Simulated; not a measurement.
# NaBI: what a guessed cell relaxes into, part 3 of 3

The task: take a trial cell of NaBI to zero force and stress.

DFT PBE, scalar-relativistic, plane waves, PAW. Earlier steps stand in the parts before.

**4. Coarse relaxation, continued**

The end of the coarse run is made exact in the group found at a tolerance of 0.06 Å and reduced to its primitive cell.

File input.yaml:

```yaml
crystal:
  lattice:
    - [4.1617874726, 0.0, 0.0]
    - [0.0, 4.1617874726, 0.0]
    - [0.0, 0.0, 4.3281470635]
  atoms:
    - { symbol: Na, position: [0.5, 0.5, 0.5] }
    - { symbol: B, position: [0.0, 0.0, 0.5] }
    - { symbol: I, position: [0.0, 0.0, 0.0] }
basis:
  ecutwfc: 420
kpoints:
  mp_grid: { grid: [4, 4, 4] }
hamiltonian:
  xc: pbe
scf:
  occupations: { method: gaussian, width: 0.1 }
  lower_state_search: "off"
output:
  forces: true
  stress: true
  eigenvalues: true
relax:
  adjacent_minimum: "off"
  f_tol: 0.04
  max_steps: 70
  cell: { stress_tol: 0.4 }
```

The run is started by

```sh
dft run input.yaml --threads 1 --pin off --max-ram 2048MiB --backend cpu --events-out ev --progress --plain --runs-dir out
```

Standard output:

```text
Warning: RAYON_NUM_THREADS=1 ignored (pool sized by the plan → 1); use --threads N
[... 10 set-up lines as earlier in the session ...]
Crystal: 3 atoms, lattice volume = 74.966 Å³
Basis set: ecut = 420 eV, 1439 PW (Γ), exchange–correlation on 60×60×60 points (8 copies of the dense FFT grid, shifted against one another)
Bands: 19, of which v1, the nominal top of the filled ones, is band 15 counted from 1 (14 counted from 0)
Symmetry: 16 space group operations
Space group: P4/mmm (ITA 123), of the structure as read, at distance tolerance 4.2e-5 Å
k-points: 18 of 64
[... 10 set-up lines as earlier in the session ...]
SCF iter   1: F=—  HF=-9152.384123 eV  |F-HF|=—  |Δ(HF+E_count)|=         —  Δρ=2.76e-3  dr2=3.76e-3  ethr=1.77e-3  ⟨swp⟩=6.6  Hψ=1889  notcnv=0
preconditioner: auto → LDOS  [metal: Δε(μ)=0.073 eV  Ē_g=7.660 eV  σ=0.100 eV  W_gap=0.35  n_scr=18 (ndim 8)  ℏωp=12.9 eV  f_vac=0.053  D(μ)=2.87/eV (n_scr^D=26)  β→1.0]
SCF iter   2: F=—  HF=-9152.387214 eV  |F-HF|=—  |Δ(HF+E_count)|=   3.09e-3  Δρ=1.07e-3  dr2=6.42e-4  ethr=1.30e-5  ⟨swp⟩=2.0  Hψ=809  notcnv=0  defer=3
SCF iter   3: F=—  HF=-9152.387259 eV  |F-HF|=—  |Δ(HF+E_count)|=   4.49e-5  Δρ=6.51e-4  dr2=2.60e-4  ethr=2.21e-6  ⟨swp⟩=2.0  Hψ=595  notcnv=0  defer=4
SCF iter   4: F=—  HF=-9152.387162 eV  |F-HF|=—  |Δ(HF+E_count)|=   9.72e-5  Δρ=1.87e-4  dr2=4.45e-5  ethr=8.95e-7  ⟨swp⟩=2.1  Hψ=565  notcnv=0  defer=4
SCF iter   5: F=—  HF=-9152.387145 eV  |F-HF|=—  |Δ(HF+E_count)|=   1.73e-5  Δρ=1.06e-4  dr2=9.07e-6  ethr=1.53e-7  ⟨swp⟩=2.8  Hψ=568  notcnv=0  defer=4
SCF iter   6: F=—  HF=-9152.387144 eV  |F-HF|=—  |Δ(HF+E_count)|=   6.63e-7  Δρ=4.04e-5  dr2=1.61e-6  ethr=3.13e-8  ⟨swp⟩=2.0  Hψ=598  notcnv=0  defer=4
SCF iter   7: F=-9152.387144 eV  HF=-9152.387144 eV  |F-HF|=3.39e-8  |Δ(HF+E_count)|=   3.19e-7  Δρ=7.75e-6  dr2=7.74e-8  ethr=3.45e-10  ⟨swp⟩=5.9  Hψ=1830  notcnv=0
SCF 1 converged in 7 iterations: F = -9152.387144 eV  dr2 = 7.74e-8
relax step   1: F+E_penalty+E_count = -9152.38714429 eV  Δ(F+E_penalty+E_count) = +0.000e0 eV  max|allowed force component| = 4.191e-30 eV/Å  Δτ_max = 0.0000 Å  P = +6.370 GPa  Ω = 74.966 Å³  (7 SCF iters, dr2 threshold 1.00e-7 eV, accepted)
Crystal: 3 atoms, lattice volume = 77.384 Å³
Basis set: ecut = 420 eV, 1519 PW (Γ), exchange–correlation on 60×60×60 points (8 copies of the dense FFT grid, shifted against one another)
[... 2 set-up lines as earlier in the session ...]
iter 1 solved again at ethr=4.08e-4 eV; its pass at ethr=3.10e-3 eV (dr2=1.18e-1 eV) is discarded
SCF iter   1: F=—  HF=-9152.816224 eV  |F-HF|=—  |Δ(HF+E_count)|=         —  Δρ=8.22e-3  dr2=1.18e-1  ethr=4.08e-4  ⟨swp⟩=1.1  Hψ=2380  notcnv=0
preconditioner: auto → LDOS  [insulator: Δε(μ)=0.104 eV  Ē_g=7.494 eV  σ=0.100 eV  W_gap=0.54  n_scr=18 (ndim 8)  ℏωp=12.7 eV  f_vac=0.066  D(μ)=2.16/eV (n_scr^D=18)  ε∞_Penn≈3.9  β→1.0]
SCF iter   2: F=—  HF=-9152.781522 eV  |F-HF|=—  |Δ(HF+E_count)|=   3.47e-2  Δρ=3.46e-3  dr2=1.43e-2  ethr=4.07e-4  ⟨swp⟩=2.4  Hψ=494  notcnv=0
SCF iter   3: F=—  HF=-9152.780087 eV  |F-HF|=—  |Δ(HF+E_count)|=   1.43e-3  Δρ=1.58e-3  dr2=3.46e-3  ethr=4.93e-5  ⟨swp⟩=2.1  Hψ=509  notcnv=0
SCF iter   4: F=—  HF=-9152.779434 eV  |F-HF|=—  |Δ(HF+E_count)|=   6.52e-4  Δρ=7.63e-4  dr2=2.89e-4  ethr=1.19e-5  ⟨swp⟩=2.0  Hψ=613  notcnv=0  defer=1
SCF iter   5: F=—  HF=-9152.779291 eV  |F-HF|=—  |Δ(HF+E_count)|=   1.43e-4  Δρ=1.58e-4  dr2=3.26e-5  ethr=9.98e-7  ⟨swp⟩=2.0  Hψ=593  notcnv=0  defer=1
SCF iter   6: F=—  HF=-9152.779297 eV  |F-HF|=—  |Δ(HF+E_count)|=   5.71e-6  Δρ=5.51e-5  dr2=3.16e-6  ethr=1.13e-7  ⟨swp⟩=2.0  Hψ=472  notcnv=0  defer=1
SCF iter   7: F=-9152.779297 eV  HF=-9152.779297 eV  |F-HF|=1.15e-8  |Δ(HF+E_count)|=   1.71e-7  Δρ=1.66e-5  dr2=2.15e-7  ethr=1.03e-9  ⟨swp⟩=5.9  Hψ=1866  notcnv=0
SCF 2 converged in 7 iterations: F = -9152.779297 eV  dr2 = 2.15e-7
relax step   2: F+E_penalty+E_count = -9152.77929690 eV  Δ(F+E_penalty+E_count) = -3.922e-1 eV  max|allowed force component| = 4.257e-30 eV/Å  Δτ_max = 0.0000 Å  P = +2.203 GPa  Ω = 77.384 Å³  energy of the carried Pulay correction = -5.895e-4 eV  (7 SCF iters, dr2 threshold 3.00e-7 eV, accepted)
Crystal: 3 atoms, lattice volume = 75.184 Å³
Basis set: ecut = 420 eV, 1487 PW (Γ), exchange–correlation on 60×60×60 points (8 copies of the dense FFT grid, shifted against one another)
iter 1 solved again at ethr=5.06e-5 eV; its pass at ethr=3.10e-3 eV (dr2=1.47e-2 eV) is discarded
SCF iter   1: F=—  HF=-9152.910600 eV  |F-HF|=—  |Δ(HF+E_count)|=         —  Δρ=3.86e-3  dr2=1.53e-2  ethr=5.06e-5  ⟨swp⟩=1.9  Hψ=2332  notcnv=0
preconditioner: auto → LDOS  [insulator: Δε(μ)=0.118 eV  Ē_g=7.437 eV  σ=0.100 eV  W_gap=0.59  n_scr=18 (ndim 8)  ℏωp=12.8 eV  f_vac=0.051  D(μ)=2.00/eV (n_scr^D=14)  ε∞_Penn≈4.0  β→1.0]
SCF iter   2: F=—  HF=-9152.905193 eV  |F-HF|=—  |Δ(HF+E_count)|=   5.41e-3  Δρ=1.32e-3  dr2=1.22e-3  ethr=5.06e-5  ⟨swp⟩=2.1  Hψ=457  notcnv=0
SCF iter   3: F=—  HF=-9152.905492 eV  |F-HF|=—  |Δ(HF+E_count)|=   2.99e-4  Δρ=6.91e-4  dr2=4.84e-4  ethr=4.22e-6  ⟨swp⟩=2.2  Hψ=593  notcnv=0
SCF iter   4: F=—  HF=-9152.905431 eV  |F-HF|=—  |Δ(HF+E_count)|=   6.06e-5  Δρ=3.63e-4  dr2=9.10e-5  ethr=1.67e-6  ⟨swp⟩=2.0  Hψ=593  notcnv=0
SCF iter   5: F=—  HF=-9152.905447 eV  |F-HF|=—  |Δ(HF+E_count)|=   1.55e-5  Δρ=5.68e-5  dr2=1.99e-6  ethr=3.14e-7  ⟨swp⟩=2.0  Hψ=594  notcnv=0
SCF iter   6: F=-9152.905447 eV  HF=-9152.905447 eV  |F-HF|=8.06e-8  |Δ(HF+E_count)|=   1.65e-7  Δρ=1.39e-5  dr2=1.14e-7  ethr=1.03e-9  ⟨swp⟩=7.7  Hψ=1698  notcnv=0
SCF 3 converged in 6 iterations: F = -9152.905447 eV  dr2 = 1.14e-7
relax step   3: F+E_penalty+E_count = -9152.90544662 eV  Δ(F+E_penalty+E_count) = -1.261e-1 eV  max|allowed force component| = 8.217e-32 eV/Å  Δτ_max = 0.0000 Å  P = +0.648 GPa  Ω = 75.184 Å³  energy of the carried Pulay correction = -1.776e-4 eV  (6 SCF iters, dr2 threshold 3.00e-7 eV, accepted)
Crystal: 3 atoms, lattice volume = 75.838 Å³
iter 1 solved again at ethr=7.23e-6 eV; its pass at ethr=3.10e-3 eV (dr2=2.10e-3 eV) is discarded
SCF iter   1: F=—  HF=-9152.909417 eV  |F-HF|=—  |Δ(HF+E_count)|=         —  Δρ=1.08e-3  dr2=2.32e-3  ethr=7.23e-6  ⟨swp⟩=2.0  Hψ=2018  notcnv=0
preconditioner: auto → LDOS  [insulator: Δε(μ)=0.113 eV  Ē_g=7.414 eV  σ=0.100 eV  W_gap=0.58  n_scr=18 (ndim 8)  ℏωp=12.8 eV  f_vac=0.052  D(μ)=2.06/eV (n_scr^D=14)  ε∞_Penn≈4.0  β→1.0]
SCF iter   2: F=—  HF=-9152.908757 eV  |F-HF|=—  |Δ(HF+E_count)|=   6.59e-4  Δρ=4.40e-4  dr2=2.07e-4  ethr=7.23e-6  ⟨swp⟩=2.0  Hψ=401  notcnv=0
SCF iter   3: F=—  HF=-9152.908774 eV  |F-HF|=—  |Δ(HF+E_count)|=   1.71e-5  Δρ=2.55e-4  dr2=5.32e-5  ethr=7.14e-7  ⟨swp⟩=2.0  Hψ=558  notcnv=0
SCF iter   4: F=—  HF=-9152.908758 eV  |F-HF|=—  |Δ(HF+E_count)|=   1.63e-5  Δρ=9.70e-5  dr2=6.34e-6  ethr=1.83e-7  ⟨swp⟩=2.0  Hψ=592  notcnv=0
SCF iter   5: F=—  HF=-9152.908756 eV  |F-HF|=—  |Δ(HF+E_count)|=   2.15e-6  Δρ=2.16e-5  dr2=6.05e-7  ethr=2.19e-8  ⟨swp⟩=2.1  Hψ=594  notcnv=0
SCF iter   6: F=-9152.908756 eV  HF=-9152.908756 eV  |F-HF|=2.53e-8  |Δ(HF+E_count)|=   4.58e-8  Δρ=8.32e-6  dr2=6.16e-8  ethr=1.03e-9  ⟨swp⟩=6.7  Hψ=1483  notcnv=0
SCF 4 converged in 6 iterations: F = -9152.908756 eV  dr2 = 6.16e-8
relax step   4: F+E_penalty+E_count = -9152.90875567 eV  Δ(F+E_penalty+E_count) = -3.309e-3 eV  max|allowed force component| = 8.526e-29 eV/Å  Δτ_max = 0.0000 Å  P = +0.192 GPa  Ω = 75.838 Å³  energy of the carried Pulay correction = -3.295e-4 eV  (6 SCF iters, dr2 threshold 3.00e-7 eV, accepted)
Crystal: 3 atoms, lattice volume = 76.222 Å³
iter 1 solved again at ethr=1.70e-6 eV; its pass at ethr=3.10e-3 eV (dr2=4.93e-4 eV) is discarded
SCF iter   1: F=—  HF=-9152.909068 eV  |F-HF|=—  |Δ(HF+E_count)|=         —  Δρ=4.79e-4  dr2=4.96e-4  ethr=1.70e-6  ⟨swp⟩=2.1  Hψ=1937  notcnv=0
preconditioner: auto → LDOS  [insulator: Δε(μ)=0.112 eV  Ē_g=7.390 eV  σ=0.100 eV  W_gap=0.57  n_scr=18 (ndim 8)  ℏωp=12.8 eV  f_vac=0.052  D(μ)=2.08/eV (n_scr^D=18)  ε∞_Penn≈4.0  β→1.0]
SCF iter   2: F=—  HF=-9152.908925 eV  |F-HF|=—  |Δ(HF+E_count)|=   1.43e-4  Δρ=2.03e-4  dr2=4.56e-5  ethr=1.70e-6  ⟨swp⟩=2.3  Hψ=430  notcnv=0
SCF iter   3: F=—  HF=-9152.908963 eV  |F-HF|=—  |Δ(HF+E_count)|=   3.77e-5  Δρ=1.20e-4  dr2=1.10e-5  ethr=1.57e-7  ⟨swp⟩=2.0  Hψ=565  notcnv=0
SCF iter   4: F=—  HF=-9152.908959 eV  |F-HF|=—  |Δ(HF+E_count)|=   3.96e-6  Δρ=3.89e-5  dr2=1.13e-6  ethr=3.79e-8  ⟨swp⟩=2.0  Hψ=589  notcnv=0
SCF iter   5: F=-9152.908958 eV  HF=-9152.908958 eV  |F-HF|=2.08e-8  |Δ(HF+E_count)|=   3.14e-7  Δρ=9.65e-6  dr2=1.10e-7  ethr=1.03e-9  ⟨swp⟩=6.9  Hψ=1602  notcnv=0
SCF 5 converged in 5 iterations: F = -9152.908958 eV  dr2 = 1.10e-7
relax step   5: F+E_penalty+E_count = -9152.90895839 eV  Δ(F+E_penalty+E_count) = -2.027e-4 eV  max|allowed force component| = 8.217e-32 eV/Å  Δτ_max = 0.0000 Å  P = +0.002 GPa  Ω = 76.222 Å³  energy of the carried Pulay correction = -4.154e-4 eV  (5 SCF iters, dr2 threshold 3.00e-7 eV, accepted)
Basis set: ecut = 420 eV, 1487 PW (Γ), exchange–correlation on 54×54×64 points (8 copies of the dense FFT grid, shifted against one another)
Initial wavefunctions: pseudopotential atomic-orbital guess (no wavefunctions were taken with the density)
iter 1 solved again at ethr=7.00e-7 eV; its pass at ethr=3.10e-3 eV (dr2=2.03e-4 eV) is discarded
SCF iter   1: F=—  HF=-9152.902847 eV  |F-HF|=—  |Δ(HF+E_count)|=         —  Δρ=8.54e-4  dr2=1.54e-5  ethr=7.00e-7  ⟨swp⟩=3.1  Hψ=2699  notcnv=0
preconditioner: auto → LDOS  [insulator: Δε(μ)=0.111 eV  Ē_g=7.389 eV  σ=0.100 eV  W_gap=0.57  n_scr=18 (ndim 8)  ℏωp=12.8 eV  f_vac=0.051  D(μ)=2.08/eV (n_scr^D=18)  ε∞_Penn≈4.0  β→1.0]
SCF iter   2: F=—  HF=-9152.910091 eV  |F-HF|=—  |Δ(HF+E_count)|=   7.24e-3  Δρ=3.50e-5  dr2=1.94e-6  ethr=5.32e-8  ⟨swp⟩=2.1  Hψ=498  notcnv=0
SCF iter   3: F=—  HF=-9152.910085 eV  |F-HF|=—  |Δ(HF+E_count)|=   5.93e-6  Δρ=1.71e-5  dr2=2.87e-7  ethr=6.68e-9  ⟨swp⟩=2.1  Hψ=500  notcnv=0
SCF iter   4: F=—  HF=-9152.910085 eV  |F-HF|=—  |Δ(HF+E_count)|=   3.40e-7  Δρ=1.15e-5  dr2=8.66e-8  ethr=9.90e-10  ⟨swp⟩=2.0  Hψ=592  notcnv=0
SCF iter   5: F=—  HF=-9152.910085 eV  |F-HF|=—  |Δ(HF+E_count)|=   2.52e-8  Δρ=3.25e-6  dr2=1.23e-8  ethr=2.99e-10  ⟨swp⟩=2.0  Hψ=601  notcnv=0
SCF iter   6: F=-9152.910085 eV  HF=-9152.910085 eV  |F-HF|=6.66e-10  |Δ(HF+E_count)|=   2.75e-9  Δρ=1.20e-6  dr2=1.38e-9  ethr=6.62e-12  ⟨swp⟩=4.1  Hψ=1657  notcnv=0
SCF 6 converged in 6 iterations: F = -9152.910085 eV  dr2 = 1.38e-9
relax step   6: F+E_penalty+E_count = -9152.91008524 eV  Δ(F+E_penalty+E_count) = -1.127e-3 eV  max|allowed force component| = 6.574e-32 eV/Å  Δτ_max = 0.0000 Å  P = +0.016 GPa  Ω = 76.222 Å³  stress off target by 4.91e-2 GPa  SCF on the basis re-selected at this cell (its energy is not comparable with the rows above)  (6 SCF iters)
basis re-selected at this cell: Δ(F+E_penalty+E_count) = -1.127e-3 eV, ΔP = +0.014 GPa vs the last step (what re-selecting the basis moved, of the pressure what is left beyond the Pulay correction that the steps carried, after the strain that the cell walked since its last selection, with what the two solves' SCF thresholds leave and, on support functions, any second-order correction that the steps lacked; it is no measure of the basis error at this ecutwfc). The dense FFT grid was sized anew with the basis: this SCF ran on 27×27×32 points, the steps before it on 30×30×30, so part of this shift can come from that change (see relax.cell in the input reference). This SCF's stress stands 4.91e-2 GPa from its target on what of the cell is left free (relax.cell.stress_tol is 4.00e-1 GPa) and its largest allowed force component is 6.57e-32 eV/Å (relax.f_tol is 4.00e-2 eV/Å): within both
SCF converged after 6 iterations
Free energy (F): -9152.910085 eV
Harris-Foulkes:  -9152.910085 eV  (|F-HF|=6.66e-10)
Internal energy: -9152.899690 eV  (E = F + TS)
E sigma→0 (E₀):  -9152.904888 eV
Entropy (-TS):   -0.010395 eV (-3.465 meV/atom)
Fermi energy:    5.910358 eV
--- Per-component energies (eV) ---
  E_band       = -609.722389
  E_kinetic    = 348.869894
  E_local      = -3351.371658  (includes V_loc(G=0)·N_el)
  E_nonlocal   = 37.692321
  E_hartree    = 1512.161584
  E_xc         = -196.287630
  E_vxc        = -212.988064  (∫ρ·V_xc dr)
  E_paw        = -5156.329540  (= ΣΔE_a)
  E_vpaw       = -456.246977  (= ΣTr[D̂ρ^β])
  E_aug_tail   = -0.000047  (compensation charges beyond the density's cutoff)
  E_ewald      = -2347.634613
  E_smearing   = -0.010395  (= −TS)
  E_closure    = -0.000000  (closes the sum)
  Σ components = -9152.910085   (vs F -9152.910085, Δ=0.00e0)
--- Forces (eV/Å), atoms counted from 1 ---
  atom   1  Na     0.00000000     0.00000000     0.00000000
  atom   2  B      0.00000000     0.00000000     0.00000000
  atom   3  I     -0.00000000     0.00000000     0.00000000
  max |Σ_I F_I| component: 9.86e-32 eV/Å
--- Stress (GPa, compression-positive) ---
       -0.000244       0.000000       0.000000
        0.000000      -0.000244       0.000000
        0.000000       0.000000       0.049122
  P = ⅓ Tr σ = 0.0162 GPa (0.162 kbar)
--- Band table (eV; the first three rows and the last of 18) ---
  k-point 0: bands = ["-46.4636", "-40.7539", "-40.6961", "-40.6961", "-40.5451", "-40.5449", "-18.4251", "-18.3604", "-18.3604", "-8.7724", "-0.3496", "0.8467", "2.6770", "2.6770", "7.5181", "7.9468", "7.9468", "9.7791", "12.4175"]
  k-point 1: bands = ["-46.4636", "-40.7540", "-40.6961", "-40.6961", "-40.5451", "-40.5449", "-18.4259", "-18.3603", "-18.3603", "-8.6762", "-1.9941", "2.8913", "2.8913", "3.4827", "7.1216", "7.1216", "7.8186", "10.1527", "11.1064"]
  k-point 2: bands = ["-46.4636", "-40.7540", "-40.6961", "-40.6961", "-40.5451", "-40.5449", "-18.4268", "-18.3602", "-18.3602", "-8.5712", "-2.7842", "3.1625", "3.1625", "6.3871", "6.3871", "7.2132", "7.2563", "8.7868", "9.9871"]
  k-point 17: bands = ["-46.4631", "-40.7534", "-40.6964", "-40.6964", "-40.5454", "-40.5432", "-18.4243", "-18.3694", "-18.3694", "-8.0774", "-2.0526", "1.4527", "1.4527", "4.5794", "4.5794", "7.7291", "8.0742", "8.4830", "10.0934"]
--- Relaxed structure (5 steps of the walk, 5 accepted, 1 SCFs on fresh bases) ---
  F+E_penalty+E_count = -9152.91008524 eV   max|allowed force component| = 6.574e-32 eV/Å   (the final SCF, on the basis selected at the relaxed cell)
  cell:  # Å, volume = 76.2216 Å³
    - [4.008543057019514, -8.07895853046176e-34, 0.0]
    - [-8.07895853046176e-34, 4.008543057019514, 0.0]
    - [0.0, 0.0, 4.743568746410237]
  atoms:
    - { symbol: Na, position: [0.5, 0.5, 0.4999999999999999] }
    - { symbol: B, position: [8.285182232666709e-38, 2.7115141852363788e-37, 0.4999999999999999] }
    - { symbol: I, position: [-7.859625145261562e-36, -2.4403627667127418e-36, 0.0] }
```

It took 10 s on 1 thread of Arm Neoverse V2, shared host; peak memory 0.31 GiB.

Relaxation path:

| step | energy from step 1 (eV/cell) | largest force component (eV/Å) | pressure (GPa) | volume (Å³) |
| --- | --- | --- | --- | --- |
| 1 | 0.0000 | 0.0000 | 6.37 | 74.97 |
| 2 | -0.3922 | 0.0000 | 2.20 | 77.38 |
| 3 | -0.5183 | 0.0000 | 0.65 | 75.18 |
| 4 | -0.5216 | 0.0000 | 0.19 | 75.84 |
| 5 | -0.5218 | 0.0000 | 0.00 | 76.22 |
| 6 | -0.5229 | 0.0000 | 0.02 | 76.22 |

Step 1 is the start. Step 6 repeats the geometry before it on a plane-wave basis chosen anew for that cell, so its energy need not be comparable with the rows above.

|  | before | after | change |
| --- | --- | --- | --- |
| a (Å) | 4.162 | 4.009 | -3.7 % |
| b (Å) | 4.162 | 4.009 | -3.7 % |
| c (Å) | 4.328 | 4.744 | +9.6 % |
| volume (Å³/atom) | 24.99 | 25.41 | +1.7 % |
| shortest distance (Å) | 2.164 | 2.372 | +9.6 % |
| space group (0.01 Å) | P4/mmm | P4/mmm | same |

The run keeps the 16 symmetry operations of the start, so it could not have lowered the symmetry.

**5. Final relaxation**

The end of the coarse run is made exact in the group found at a tolerance of 0.06 Å and reduced to its primitive cell.

File input.yaml:

```yaml
crystal:
  lattice:
    - [4.008543057, 0.0, 0.0]
    - [0.0, 4.008543057, 0.0]
    - [0.0, 0.0, 4.7435687464]
  atoms:
    - { symbol: Na, position: [0.5, 0.5, 0.5] }
    - { symbol: B, position: [0.0, 0.0, 0.5] }
    - { symbol: I, position: [0.0, 0.0, 0.0] }
basis:
  ecutwfc: 420
kpoints:
  mp_grid: { grid: [12, 12, 10] }
hamiltonian:
  xc: pbe
scf:
  occupations: { method: gaussian, width: 0.1 }
output:
  forces: true
  stress: true
  eigenvalues: true
relax:
  adjacent_minimum: "off"
  f_tol: 0.01
  max_steps: 80
  cell: { stress_tol: 0.05 }
```

The run is started by

```sh
dft run input.yaml --threads 1 --pin off --max-ram 2048MiB --backend cpu --events-out ev --progress --plain --runs-dir out
```

Standard output, shortened:

```text
Warning: RAYON_NUM_THREADS=1 ignored (pool sized by the plan → 1); use --threads N
[...]
[... 5 set-up lines as earlier in the session ...]
[...]
Crystal: 3 atoms, lattice volume = 76.222 Å³
[...]
  cell:  # Å, volume = 75.5392 Å³
    - [3.9814690566406767, -1.7753019057676347e-33, 1.593219659022237e-33]
    - [-2.139466399258432e-33, 3.9814690566406767, 7.283289869815938e-34]
    - [1.9930949211594886e-33, 8.618788848257246e-34, 4.765247974415278]
  atoms:
    - { symbol: Na, position: [0.5, 0.5, 0.49999999999999994] }
    - { symbol: B, position: [2.455770027051544e-34, -1.09478984774938e-35, 0.49999999999999994] }
    - { symbol: I, position: [-4.181471624203927e-34, -1.2355485424600172e-35, -2.5375540644489274e-36] }
```

Run time: 50 s. Hardware: 1 thread of Arm Neoverse V2, shared host; peak memory 0.45 GiB.

Relaxation path:

| step | energy from step 1 (eV/cell) | largest force component (eV/Å) | pressure (GPa) | volume (Å³) |
| --- | --- | --- | --- | --- |
| 1 | 0.0000 | 0.0000 | -0.10 | 76.22 |
| 2 | -0.0014 | 0.0000 | 0.02 | 75.58 |
| 3 | -0.0016 | 0.0000 | 0.01 | 75.54 |
| 4 | -0.0014 | 0.0000 | 0.00 | 75.54 |

Step 1 is the start. Step 4 repeats the geometry before it on a plane-wave basis chosen anew for that cell, so its energy need not be comparable with the rows above.

|  | before | after | change |
| --- | --- | --- | --- |
| a (Å) | 4.009 | 3.981 | -0.7 % |
| b (Å) | 4.009 | 3.981 | -0.7 % |
| c (Å) | 4.744 | 4.765 | +0.5 % |
| volume (Å³/atom) | 25.41 | 25.18 | -0.9 % |
| shortest distance (Å) | 2.372 | 2.383 | +0.5 % |
| space group (0.01 Å) | P4/mmm | P4/mmm | same |

Forces and stress were held to the start's 16 operations: a distortion of lower symmetry was not tested.

**6. Variant: chi_scale 0.3**

File input.yaml:

```yaml
crystal:
  lattice:
    - [3.9814690566, 0.0, 0.0]
    - [0.0, 3.9814690566, 0.0]
    - [0.0, 0.0, 4.7652479744]
  atoms:
    - { symbol: Na, position: [0.5, 0.5, 0.5] }
    - { symbol: B, position: [0.0, 0.0, 0.5] }
    - { symbol: I, position: [0.0, 0.0, 0.0] }
basis:
  ecutwfc: 420
kpoints:
  mp_grid: { grid: [12, 12, 10] }
hamiltonian:
  xc: pbe
scf:
  occupations: { method: gaussian, width: 0.1 }
  initial_density: { chi_scale: 0.3 }
output:
  forces: true
  eigenvalues: true
  stress: true
```

The run is started by

```sh
dft run input.yaml --threads 1 --pin off --max-ram 2048MiB --backend cpu --events-out ev --progress --plain --runs-dir out
```

Standard output, shortened:

```text
Warning: RAYON_NUM_THREADS=1 ignored (pool sized by the plan → 1); use --threads N
[...]
[... 5 set-up lines as earlier in the session ...]
[...]
Crystal: 3 atoms, lattice volume = 75.539 Å³
[...]
  atom   3  I     -0.00000000     0.00000000     0.00000000
[...]
--- Stress (GPa, compression-positive) ---
        0.000186       0.000000       0.000000
        0.000000       0.000186       0.000000
        0.000000       0.000000       0.012067
  P = ⅓ Tr σ = 0.0041 GPa (0.041 kbar)
--- Band table (eV; the first three rows and the last of 168) ---
  k-point 0: bands = ["-46.3483", "-40.6714", "-40.6147", "-40.6147", "-40.4645", "-40.4643", "-18.3101", "-18.2459", "-18.2459", "-8.6941", "-0.2699", "0.8326", "2.8082", "2.8082", "7.6756", "7.9894", "7.9894", "9.8880", "12.4770"]
[...]
```

Run time: 16 s. Hardware: 1 thread of Arm Neoverse V2, shared host; peak memory 0.44 GiB.

```
    run     ending  energy change  pressure (GPa)  gap (eV)  force (eV/Å)  cycles  time
 step 5  converged              0             0.0      0.00          0.00       -  50 s
variant  converged   0.0 meV/atom             0.0      0.00          0.00      11  16 s
```

The changed start doesn't alter the result here (within 0.5 meV/atom).

**7. Summary of results**

This closing draws on all 3 parts. Changes of volume or cell count from the first structure of part 1.

```
                              quantity                                                                      value
symmetry at the end (tolerance 0.05 Å)                                               space group P4/mmm (No. 123)
                     conventional cell  a = 3.981 Å, b = 3.981 Å, c = 4.765 Å, α = 90.00°, β = 90.00°, γ = 90.00°
                                volume                                                              25.18 Å³/atom
              energy over the elements                                                              +0.82 eV/atom
                       gap on the mesh                                                               none (metal)
```

The symmetry goes from space group Cmmm (No. 65) to space group P4/mmm (No. 123), and the volume per atom shrinks by 16.5 % from the first guess. The formation energy is positive, so the separate elements lie lower. No finished test with a distortion of lower symmetry is shown, so the end may be a saddle point. Spin-orbit coupling is left out for I. Spin polarisation is off in the runs that give these values; a magnetic solution could lie lower.
